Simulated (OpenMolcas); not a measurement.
**Tb³⁺ among point charges: CASSCF levels and susceptibility**

Aim: the splitting of the states of Tb³⁺ in the field of 6 point charges, its lowest levels with spin-orbit coupling and its magnetic susceptibility.

Program: OpenMolcas 26.06. Level of theory: state-averaged CASSCF, spin-orbit coupling by RASSI with atomic mean-field integrals. These are calculated values, not measurements, unless marked.

## Step 1: Starting point

| Property | Result |
| --- | --- |
| Species | Tb³⁺ (terbium, Z = 65, 62 electrons) |
| Basis | ANO-RCC-VDZP [7s6p4d2f1g], 68 functions |
| Scalar Hamiltonian | DKH2, point nucleus |
| Inactive shells | 1s 2s 2p 3s 3p 3d 4s 4p 4d 5s 5p |
| Active space | 8 electrons in 7 orbitals (4f) |
| Some configurations of this space | 4f8 |
| Orbitals | optimised for the highest spin of each parity, averaged over all roots |

Outer shells as boxes (Hund's rule):

4f8
```
4f [↑↓][↑ ][↑ ][↑ ][↑ ][↑ ][↑ ]
```

The ion sits among 6 point charges of -2 e arranged as a tetragonal octahedron (D4h), 3.15 Å from the ion, with the axial distance 3.748 Å.

Each step is its own input file, run in one work folder so that later steps find the files of earlier ones. Labels, J, g values, rates, χT and fits are worked out afterwards by a script from the matrices that RASSI stores. The input lists half of the charges; inversion (Group=XYZ) makes the rest.

## Step 2: One- and two-electron integrals

The input, a.inp:

```
&GATEWAY
Coord
1

Tb 0.0 0.0 0.0
Basis=ANO-RCC-VDZP
Group=XYZ
NoMove
AngMom=0.0 0.0 0.0
AMFI
XField
3 Angstrom 0
3.150000 0.000000 0.000000 -2.000000
0.000000 3.150000 0.000000 -2.000000
0.000000 0.000000 3.748500 -2.000000
&SEWARD
```

Run with:

```console
$ OMP_NUM_THREADS=1 MOLCAS_MEM=2252 MOLCAS_PROJECT=a pymolcas a.inp > a.log
```

The log of the run:

```text
Basis set label: TB.ANO-RCC...7S6P4D2F1G.

      Electronic valence basis set:
      ------------------
      Associated Effective Charge  65.000000 au
      Associated Actual Charge     65.000000 au
      Nuclear Model: Point charge

      Shell  nPrim  nBasis  Cartesian Spherical Contaminant
         s      25       7        X
         p      22       6        X
         d      15       4                 X
         f      11       2                 X
         g       4       1                 X
                  Relativistic Douglas-Kroll-Hess integrals:
                    - DKH order of Hamiltonian: 2
                    - DKH order of Properties : 0
                  Atomic mean-field integrals
```

## Step 3: CASSCF: septets of even parity, 7 roots

The input, a.inp:

```
&RASSCF
FileOrb=start.orb
Symmetry=1
Spin=7
nActEl=8 0 0
Inactive=15 12
Ras2=0 7
CIRoot=7 7 1
SDav=7
CIMx=300
Iter=120 100
PrWF=0.3
OrbListing=Nothing
MaxOrb=0
>>> COPY $Project.JobIph JOB001
```

start.orb holds the contracted functions of the basis, ordered by shell, or the orbitals of the step before.

The log of the run, shortened:

```text
[...]
      Number of active orbitals                  7
[...]
      Spin quantum number                      3.0
[...]
      Active orbitals                            0   7
[...]
      Number of CSFs                             7
      Number of root(s) required                 7
[...]
      Convergence after 10 iterations
[...]
      Natural orbitals and occupation numbers for root  1
      sym 2:   1.000000   1.000000   2.000000   1.000000   1.000000   1.000000   1.000000
      Natural orbitals and occupation numbers for root  2
      sym 2:   1.000000   1.000000   2.000000   1.000000   1.000000   1.000000   1.000000
      Natural orbitals and occupation numbers for root  3
      sym 2:   1.000000   1.000000   1.000000   1.000000   2.000000   1.000000   1.000000
::    RASSCF root number  1 Total energy: -11703.10827930
::    RASSCF root number  2 Total energy: -11703.10815748
::    RASSCF root number  3 Total energy: -11703.10815748
::    RASSCF root number  4 Total energy: -11703.10776385
::    RASSCF root number  5 Total energy: -11703.10721648
::    RASSCF root number  6 Total energy: -11703.10542626
::    RASSCF root number  7 Total energy: -11703.10542626
```

## Step 4: Reference wave functions, quintets of even parity, 140 roots

The input, a.inp:

```
&RASSCF
FileOrb=start.orb
Symmetry=1
Spin=5
nActEl=8 0 0
Inactive=15 12
Ras2=0 7
CIRoot=140 140 1
SDav=140
CIMx=300
Iter=120 100
PrWF=0.3
OrbListing=Nothing
MaxOrb=0
CIOnly
>>> COPY $Project.JobIph JOB002
```

Run with:

```console
$ OMP_NUM_THREADS=1 MOLCAS_MEM=2252 MOLCAS_PROJECT=a pymolcas a.inp > a.log
```

The log of the run, shortened:

```text
[...]
      Number of active orbitals                  7
[...]
      Spin quantum number                      2.0
[...]
      Active orbitals                            0   7
[...]
      Number of CSFs                           140
      Number of root(s) required               140
[...]
      Natural orbitals and occupation numbers for root  1
      sym 2:   1.046551   1.186716   1.178969   1.183398   1.178969   1.178847   1.046551
      Natural orbitals and occupation numbers for root  2
      sym 2:   1.089831   1.118944   1.230343   1.212199   1.182923   1.090924   1.074836
      Natural orbitals and occupation numbers for root  3
      sym 2:   1.074836   1.212199   1.182923   1.118944   1.230343   1.090924   1.089831
::    RASSCF root number  1 Total energy: -11702.99142887
::    RASSCF root number  2 Total energy: -11702.99114760
::    RASSCF root number  3 Total energy: -11702.99114760
[...]
::    RASSCF root number 27 Total energy: -11702.96818357
::    RASSCF root number 28 Total energy: -11702.96792222
::    RASSCF root number 29 Total energy: -11702.96792222
::    RASSCF root number 30 Total energy: -11702.96723152
```

CIOnly: the orbitals of an earlier block are kept, and only the CI is solved.

## Step 5: Reference wave functions, triplets of even parity, 162 roots

The input, a.inp:

```
&RASSCF
FileOrb=start.orb
Symmetry=1
Spin=3
nActEl=8 0 0
Inactive=15 12
Ras2=0 7
CIRoot=162 162 1
SDav=588
CIMx=300
Iter=120 100
PrWF=0.3
OrbListing=Nothing
MaxOrb=0
CIOnly
>>> COPY $Project.JobIph JOB003
```

The log of the run, shortened:

```text
[...]
      Number of active orbitals                  7
[...]
      Spin quantum number                      1.0
[...]
      Active orbitals                            0   7
[...]
      Number of CSFs                           588
      Number of root(s) required               162
[...]
      Natural orbitals and occupation numbers for root  1
      sym 2:   1.127258   1.144383   1.154826   1.151542   1.151542   1.143192   1.127258
      Natural orbitals and occupation numbers for root  2
      sym 2:   1.134825   1.143656   1.149427   1.149859   1.141696   1.145476   1.135060
      Natural orbitals and occupation numbers for root  3
      sym 2:   1.135060   1.149859   1.143656   1.141696   1.149427   1.145476   1.134825
::    RASSCF root number  1 Total energy: -11702.89271026
::    RASSCF root number  2 Total energy: -11702.89261365
::    RASSCF root number  3 Total energy: -11702.89261365
[...]
::    RASSCF root number 27 Total energy: -11702.88253340
::    RASSCF root number 28 Total energy: -11702.88253340
::    RASSCF root number 29 Total energy: -11702.88236397
::    RASSCF root number 30 Total energy: -11702.88236277
```

CIOnly: the orbitals of an earlier block are kept, and only the CI is solved.

## Step 6: State interaction with spin-orbit coupling

The input, a.inp:

```
&RASSI
NrOfJobIphs=2 7 62
1 2 3 4 5 6 7
1 2 3 4 5 6 7 8 9 10 11 12 13 14 15 16 17 18 19 20 21 22 23 24 25 26 27
28 29 30 31 32 33 34 35 36 37 38 39 40 41 42 43 44 45 46 47 48 49 50 51
52 53 54 55 56 57 58 59 60 61 62
IphNames
JOB001
JOB002
EJob
SpinOrbit
DIPRint=1.0
SOCoupling=1000.0
Subsets=2
Property=9
'ANGMOM' 1 'ANGMOM' 2 'ANGMOM' 3 'MLTPL  1' 1 'MLTPL  1' 2 'MLTPL  1' 3
'AMFI' 1 'AMFI' 2 'AMFI' 3
SOProperty=3
'ANGMOM' 1 'ANGMOM' 2 'ANGMOM' 3
```

The log of the run, shortened:

```text
SPIN-FREE ENERGIES:
  (Shifted by EMIN (a.u.) =     -11703.1082793034)
 SF State       Relative EMIN(au)   Rel lowest level(eV)    D:o, cm**(-1)      L_eff
     1             0.0000000000        0.0000000000              0.0000         3.0
     2             0.0001218243        0.0033150086             26.7373         3.0
     3             0.0001218243        0.0033150086             26.7373         3.0
     4             0.0005154525        0.0140261773            113.1287         3.0
     5             0.0010628273        0.0289210046            233.2636         3.0
     6             0.0028530433        0.0776352627            626.1706         3.0
     7             0.0028530433        0.0776352627            626.1706         3.0
     8             0.1168504291        3.1796621585          25645.7048         2.0
     9             0.1171317021        3.1873159880          25707.4371         2.0
    10             0.1171317021        3.1873159880          25707.4371         2.0
[...]
Eigenvalues of complex Hamiltonian:
   -----------------------------------
  (Shifted by EMIN (a.u.) =     -11703.1082793034)
 SO State       Relative EMIN(au)   Rel lowest level(eV)    D:o, cm**(-1)     J-value
     1            -0.0168845696        0.0000000000              0.0000         6.0
     2            -0.0168480649        0.0009933440              8.0119         5.9
     3            -0.0168480649        0.0009933439              8.0119         5.9
     4            -0.0167838530        0.0027406395             22.1047         5.7
     5            -0.0165722721        0.0084980495             68.5414         5.7
     6            -0.0163893395        0.0134758971            108.6904         5.3
     7            -0.0163893395        0.0134758972            108.6904         5.3
     8            -0.0159857812        0.0244572778            197.2612         4.6
     9            -0.0159649599        0.0250238559            201.8310         4.6
    10            -0.0153026260        0.0430468793            347.1965         3.6
    11            -0.0153026260        0.0430468793            347.1965         3.6
[...]
```

These steps took 57 s in all on 1 thread of Arm Neoverse V1, shared host.

States without spin-orbit coupling:

| state | degeneracy | E (cm-1) | free-ion L (%) |
| --- | --- | --- | --- |
| 7A2 | 1 | 0 | F (100) |
| 7E | 2 | 27 | F (100) |
| 7B1 | 1 | 113 | F (100) |
| 7B2 | 1 | 233 | F (100) |
| 7E | 2 | 626 | F (100) |
| 5A1 | 1 | 25646 | D (100) |
| 5E | 2 | 25707 | D (100) |
| 5B1 | 1 | 25874 | D (100) |
| 5B2 | 1 | 25882 | D (100) |
| 5A1 | 1 | 29355 | L (100) |
| 5E | 2 | 29357 | L (100) |
| 5B1 | 1 | 29358 | L (100) |
| 5A2 | 1 | 29429 | L (100) |
| 5A1 | 1 | 29432 | L (100) |
| 5B2 | 1 | 29441 | L (100) |
| 5E | 2 | 29447 | L (100) |
| 5A2 | 1 | 29466 | L (100) |
| 5E | 2 | 29492 | L (100) |
| 5A1 | 1 | 29497 | L (100) |
| 5B1 | 1 | 29504 | L (100) |
| 5E | 2 | 29506 | L (100) |
| 5B2 | 1 | 29514 | L (100) |
| 5A1 | 1 | 30687 | G (100) |
| 5E | 2 | 30693 | G (100) |

With spin-orbit coupling:

| E (cm-1) | Degeneracy | Label | 2S+1 | J | abs mJ (%) | g |
| --- | --- | --- | --- | --- | --- | --- |
| 0.0 | 1 | A1 | 7 | 6.00 | 0 (98) |  |
| 8.0 | 2 | E | 7 | 6.00 | 1 (95) | 0.00 0.00 2.45 |
| 22.1 | 1 | B2 | 7 | 6.00 | 2 (100) |  |
| 68.5 | 1 | B1 | 7 | 6.00 | 2 (100) |  |
| 108.7 | 2 | E | 7 | 5.99 | 3 (95) | 0.00 0.00 8.54 |
| 197.3 | 1 | A2 | 7 | 5.99 | 4 (100) |  |
| 201.8 | 1 | A1 | 7 | 5.99 | 4 (98) |  |
| 347.2 | 2 | E | 7 | 5.99 | 5 (100) | 0.00 0.00 15.14 |
| 593.7 | 2 |  | 7 | 6.00 | 6 (100) | 0.00 0.00 17.95 |
| 2066 | 1 | A2 | 7 | 5.00 | 0 (98) |  |
| 2078 | 2 | E | 7 | 4.99 | 1 (96) | 0.00 0.00 2.67 |
| 2100 | 1 | B2 | 7 | 4.99 | 2 (100) |  |
| 2148 | 1 | B1 | 7 | 4.99 | 2 (100) |  |
| 2194 | 2 | E | 7 | 4.98 | 3 (96) | 0.00 0.00 8.80 |
| 2280 | 1 | A1 | 7 | 4.98 | 4 (100) |  |
| 2284 | 1 | A2 | 7 | 4.98 | 4 (98) |  |
| 2394 | 2 | E | 7 | 5.01 | 5 (100) | 0.00 0.00 14.71 |
| 3521 | 1 | A1 | 7 | 3.99 | 0 (98) |  |
| 3531 | 2 | E | 7 | 3.99 | 1 (94) | 0.00 0.00 2.54 |
| 3546 | 1 | B1 | 7 | 3.99 | 2 (100) |  |
| 3591 | 1 | B2 | 7 | 3.97 | 2 (100) |  |
| 3620 | 2 | E | 7 | 3.98 | 3 (94) | 0.00 0.00 8.47 |
| 3641 | 1 | A2 | 7 | 4.03 | 4 (100) |  |
| 3645 | 1 | A1 | 7 | 4.03 | 4 (98) |  |

The table of states holds 24 of 51 computed; the rest, higher up, is left out. Principal g values are given for doublets only; a zero marks a field direction without first-order Zeeman splitting.

Powder χT (cm³ K/mol): 3.95 at 2 K, 7.84 at 5 K, 9.67 at 10 K, 10.50 at 20 K, 11.17 at 50 K, 11.49 at 100 K, 11.61 at 150 K, 11.67 at 200 K, 11.70 at 250 K, 11.73 at 300 K.

Stevens parameters of the J = 6 multiplet, 594 cm⁻¹ wide (cm⁻¹): B20 = 5.356e+00, B40 = 6.311e-03, B44 = 2.903e-02, B60 = 1.262e-05, B64 = 4.500e-05.

Orbitals of the lowest block (energies include the constant potential of the surroundings):

```
shell     space  energy (hartree)  mean occupation  ⟨r²⟩ (bohr²)
   1s  inactive        -1917.0039            2.000      0.000598
   2s  inactive         -321.8174            2.000       0.00980
   2p  inactive         -286.3800            6.000       0.00792
   3s  inactive          -72.7459            2.000        0.0650
   3p  inactive          -61.5231            6.000        0.0652
   3d  inactive          -46.5555           10.000        0.0549
   4s  inactive          -14.7346            2.000         0.331
   4p  inactive          -10.9236            6.000         0.373
   4d  inactive           -5.4999           10.000         0.452
   4f      RAS2                              8.000         0.816
   5s  inactive           -1.3090            2.000          1.98
   5p  inactive           -0.2685            6.000          2.61
```

## Step 7: What came out

| quantity | value |
| --- | --- |
| method | CASSCF |
| spin-free ground state | 7A2, 1-fold in its orbital part |
| first state of the same spin within the active space | 7E at 26.7 cm⁻¹ |
| lowest level | 1-fold A1 |
| next level | 8.0 cm⁻¹ |
| χT at 300 K | 11.73 cm³ K/mol |
| effective moment at 300 K | 9.69 μB |

**Reading.** The spin-free ground state (7A2) comes to 100 % from free-ion F terms and keeps the highest spin of the shell. The quintets, triplets rest on orbitals optimised for another spin in at least one step, which raises them against the optimised states. Not all states of the active space went into the spin-orbit step. High states of lower spin are left out of the spin-orbit mixing, and CASSCF puts spin-flip levels too high. This is an electrostatic model: the charges have no orbitals.
